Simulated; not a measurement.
# Na3B5: one candidate of a structure search, part 2 of 2

Where does this trial cell of Na3B5 go when cell and atoms are let free?

DFT PBE, scalar-relativistic, plane waves, PAW. The steps go on from the part before.

## Step 4: Relaxation on the finer mesh

The end of the coarse run is made exact in the group found at a tolerance of 0.06 Å and reduced to its primitive cell.

Input file input.yaml:

```yaml
crystal:
  lattice:
    - [4.9465794926, 0.0, 0.0]
    - [0.0, 4.9465794926, 0.0]
    - [0.0, 0.0, 4.9465794926]
  atoms:
    - { symbol: Na, position: [0.5, 0.0, 0.0] }
    - { symbol: Na, position: [0.0, 0.5, 0.0] }
    - { symbol: Na, position: [0.0, 0.0, 0.5] }
    - { symbol: B, position: [0.0, 0.5, 0.5] }
    - { symbol: B, position: [0.5, 0.0, 0.5] }
    - { symbol: B, position: [0.5, 0.5, 0.0] }
    - { symbol: B, position: [0.0, 0.0, 0.0] }
    - { symbol: B, position: [0.5, 0.5, 0.5] }
basis:
  ecutwfc: 420
kpoints:
  mp_grid: { grid: [8, 8, 8] }
hamiltonian:
  xc: pbe
scf:
  occupations: { method: gaussian, width: 0.1 }
output:
  forces: true
  stress: true
  eigenvalues: true
relax:
  adjacent_minimum: "off"
  f_tol: 0.01
  max_steps: 80
  cell: { stress_tol: 0.05 }
```

Command:

```sh
$ dft run input.yaml --threads 1 --pin off --max-ram 2048MiB --backend cpu --events-out ev --progress --plain --runs-dir out
```

Log, cut to the lines that bear on the results:

```text
Warning: RAYON_NUM_THREADS=1 ignored (pool sized by the plan → 1); use --threads N
[...]
Pseudopotentials: kind: paw
Pseudopotential: Na, paw, valence charge 9, recommended cutoff 420 eV (normal), Na.paw
Pseudopotential: B, paw, valence charge 3, recommended cutoff 420 eV (normal), B.paw
Functional definition: PBE
[...]
Crystal: 8 atoms, lattice volume = 121.036 Å³
Basis set: ecut = 420 eV, 2373 PW (Γ), exchange–correlation on 72×72×72 points (8 copies of the dense FFT grid, shifted against one another)
Bands: 29, of which v1, the nominal top of the filled ones, is band 21 counted from 1 (20 counted from 0)
Symmetry: 48 space group operations
Space group: Pm-3m (ITA 221), of the structure as read, at distance tolerance 4.9e-5 Å
k-points: 35 of 512
[...]
SCF iter   1: F=—  HF=-5221.045940 eV  |F-HF|=—  |Δ(HF+E_count)|=         —  Δρ=6.71e-3  dr2=1.70e-1  ethr=1.77e-3  ⟨swp⟩=6.4  Hψ=3848  notcnv=0
[...]
--- Relaxed structure (2 steps of the walk, 2 accepted, 1 SCFs on fresh bases) ---
  F+E_penalty+E_count = -5221.02248565 eV   max|allowed force component| = 1.830e-29 eV/Å   (the final SCF, on the basis selected at the relaxed cell)
  cell:  # Å, volume = 121.1770 Å³
    - [4.948498323635486, -6.419766481290786e-35, 0.0]
    - [-4.81482486096809e-35, 4.948498323635486, -1.6049416203226965e-35]
    - [-4.81482486096809e-35, -1.6049416203226965e-35, 4.948498323635486]
  atoms:
    - { symbol: Na, position: [0.5, -4.2416775949163145e-48, -4.0574868269432904e-48] }
    - { symbol: Na, position: [9.221706440995598e-48, 0.5, -4.057256829919953e-48] }
    - { symbol: Na, position: [2.6926768071823825e-47, 9.903963042805507e-47, 0.5] }
    - { symbol: B, position: [1.8074571351998473e-47, 0.5, 0.5] }
    - { symbol: B, position: [0.5, 7.561585460439583e-48, 0.5] }
    - { symbol: B, position: [0.5, 0.5, -7.008323165450499e-48] }
    - { symbol: B, position: [-1.438563511370803e-47, 1.659880974658618e-48, -9.959285847951714e-48] }
    - { symbol: B, position: [0.5, 0.5, 0.5] }
```

Wall time 16 s (1 thread of Intel Xeon Platinum 8488C (Sapphire Rapids), shared host); peak memory 0.53 GiB.

Step by step:

| step | E - E(step 1) (eV/cell) | largest force component (eV/Å) | pressure (GPa) | volume (Å³) |
| --- | --- | --- | --- | --- |
| 1 | 0.0000 | 0.0000 | 0.06 | 121.04 |
| 2 | 0.0000 | 0.0000 | 0.02 | 121.18 |
| 3 | -0.0001 | 0.0000 | 0.02 | 121.18 |

Step 1 is the start. Step 3 repeats the geometry before it on a plane-wave basis chosen anew for that cell, so its energy need not be comparable with the rows above.

|  | before | after | change |
| --- | --- | --- | --- |
| a (Å) | 4.947 | 4.948 | 0.0 % |
| b (Å) | 4.947 | 4.948 | 0.0 % |
| c (Å) | 4.947 | 4.948 | 0.0 % |
| volume (Å³/atom) | 15.13 | 15.15 | +0.1 % |
| shortest distance (Å) | 2.473 | 2.474 | 0.0 % |
| space group (0.01 Å) | Pm-3m | Pm-3m | same |

The run keeps the 48 symmetry operations of the start, so it could not have lowered the symmetry.

## Step 5: Changed: mp_grid.grid [4, 4, 4], mp_grid.shift [0.5, 0.5, 0.5]

input.yaml, as its differences from that of step 4:

```diff
@@ -2,5 +2,5 @@
   lattice:
-    - [4.9465794926, 0.0, 0.0]
-    - [0.0, 4.9465794926, 0.0]
-    - [0.0, 0.0, 4.9465794926]
+    - [4.9484983236, 0.0, 0.0]
+    - [0.0, 4.9484983236, 0.0]
+    - [0.0, 0.0, 4.9484983236]
   atoms:
@@ -17,3 +17,3 @@
 kpoints:
-  mp_grid: { grid: [8, 8, 8] }
+  mp_grid: { grid: [4, 4, 4], shift: [0.5, 0.5, 0.5] }
 hamiltonian:
@@ -24,8 +24,3 @@
   forces: true
+  eigenvalues: true
   stress: true
-  eigenvalues: true
-relax:
-  adjacent_minimum: "off"
-  f_tol: 0.01
-  max_steps: 80
-  cell: { stress_tol: 0.05 }
```

Command:

```sh
$ dft run input.yaml --threads 1 --pin off --max-ram 2048MiB --backend cpu --events-out ev --progress --plain --runs-dir out
```

Log, cut to the lines that bear on the results:

```text
Warning: RAYON_NUM_THREADS=1 ignored (pool sized by the plan → 1); use --threads N
[...]
Pseudopotentials: kind: paw
Pseudopotential: Na, paw, valence charge 9, recommended cutoff 420 eV (normal), Na.paw
Pseudopotential: B, paw, valence charge 3, recommended cutoff 420 eV (normal), B.paw
Functional definition: PBE
[...]
Crystal: 8 atoms, lattice volume = 121.177 Å³
Basis set: ecut = 420 eV, 2373 PW (Γ), exchange–correlation on 72×72×72 points (8 copies of the dense FFT grid, shifted against one another)
Bands: 29, of which v1, the nominal top of the filled ones, is band 21 counted from 1 (20 counted from 0)
Symmetry: 48 space group operations
Space group: Pm-3m (ITA 221), of the structure as read, at distance tolerance 4.9e-5 Å
k-points: 4 of 64
[...]
SCF iter   1: F=—  HF=-5221.232582 eV  |F-HF|=—  |Δ(HF+E_count)|=         —  Δρ=6.12e-3  dr2=1.36e-1  ethr=1.77e-3  ⟨swp⟩=5.8  Hψ=432  notcnv=0
[...]
SCF iter   7: F=-5221.210373 eV  HF=-5221.210373 eV  |F-HF|=7.49e-10  |Δ(HF+E_count)|=   3.28e-7  Δρ=6.25e-6  dr2=4.38e-8  ethr=2.38e-10  ⟨swp⟩=7.0  Hψ=633  notcnv=0
[...]
SCF converged after 7 iterations
Free energy (F): -5221.210373 eV
[...]
E sigma→0 (E₀):  -5221.196687 eV
Entropy (-TS):   -0.027373 eV (-3.422 meV/atom)
Fermi energy:    3.975244 eV
[...]
--- Forces (eV/Å), atoms counted from 1 ---
  atom   1  Na    -0.00000000    -0.00000000     0.00000000
  atom   2  Na     0.00000000     0.00000000     0.00000000
  atom   3  Na     0.00000000     0.00000000     0.00000000
  atom   4  B      0.00000000     0.00000000     0.00000000
  atom   5  B      0.00000000    -0.00000000     0.00000000
  atom   6  B      0.00000000    -0.00000000     0.00000000
  atom   7  B     -0.00000000     0.00000000     0.00000000
  atom   8  B      0.00000000     0.00000000    -0.00000000
[...]
--- Stress (GPa, compression-positive) ---
        0.134638      -0.000000       0.000000
       -0.000000       0.134638       0.000000
        0.000000      -0.000000       0.134638
  P = ⅓ Tr σ = 0.1346 GPa (1.346 kbar)
--- Band table (eV) ---
[...]
```

Run time: 1.1 s. Hardware: 1 thread of Intel Xeon Platinum 8488C (Sapphire Rapids), shared host; peak memory 0.43 GiB.

| run | ending | energy change | pressure (GPa) | gap (eV) | force (eV/Å) | cycles | time |
| --- | --- | --- | --- | --- | --- | --- | --- |
| step 4 | converged | 0 | 0.0 | 0.00 | 0.00 | - | 16 s |
| variant | converged | -23.5 meV/atom | 0.1 | 0.00 | 0.00 | 7 | 1.1 s |

Changing the k-point mesh moves the energy by -23.5 meV/atom. The energy is not variational in the mesh, so the sign tells nothing. These settings are too coarse to quote as the system's properties.

## Step 6: Summary of results

This closing draws on all 2 parts. Changes of volume or cell count from the first structure of part 1.

| quantity | value |
| --- | --- |
| symmetry at the end (tolerance 0.05 Å) | space group Pm-3m (No. 221) |
| conventional cell | a = 4.948 Å, b = 4.948 Å, c = 4.948 Å, α = 90.00°, β = 90.00°, γ = 90.00° |
| volume | 15.15 Å³/atom |
| energy over the elements | +2.23 eV/atom |
| gap on the mesh | none (metal) |

In words: The space group Pm-3m (No. 221) is kept, and the volume per atom grows by 3.7 % from the first guess. With a positive formation energy it can't be a ground state. No finished test with a distortion of lower symmetry is shown, so the end may be a saddle point.
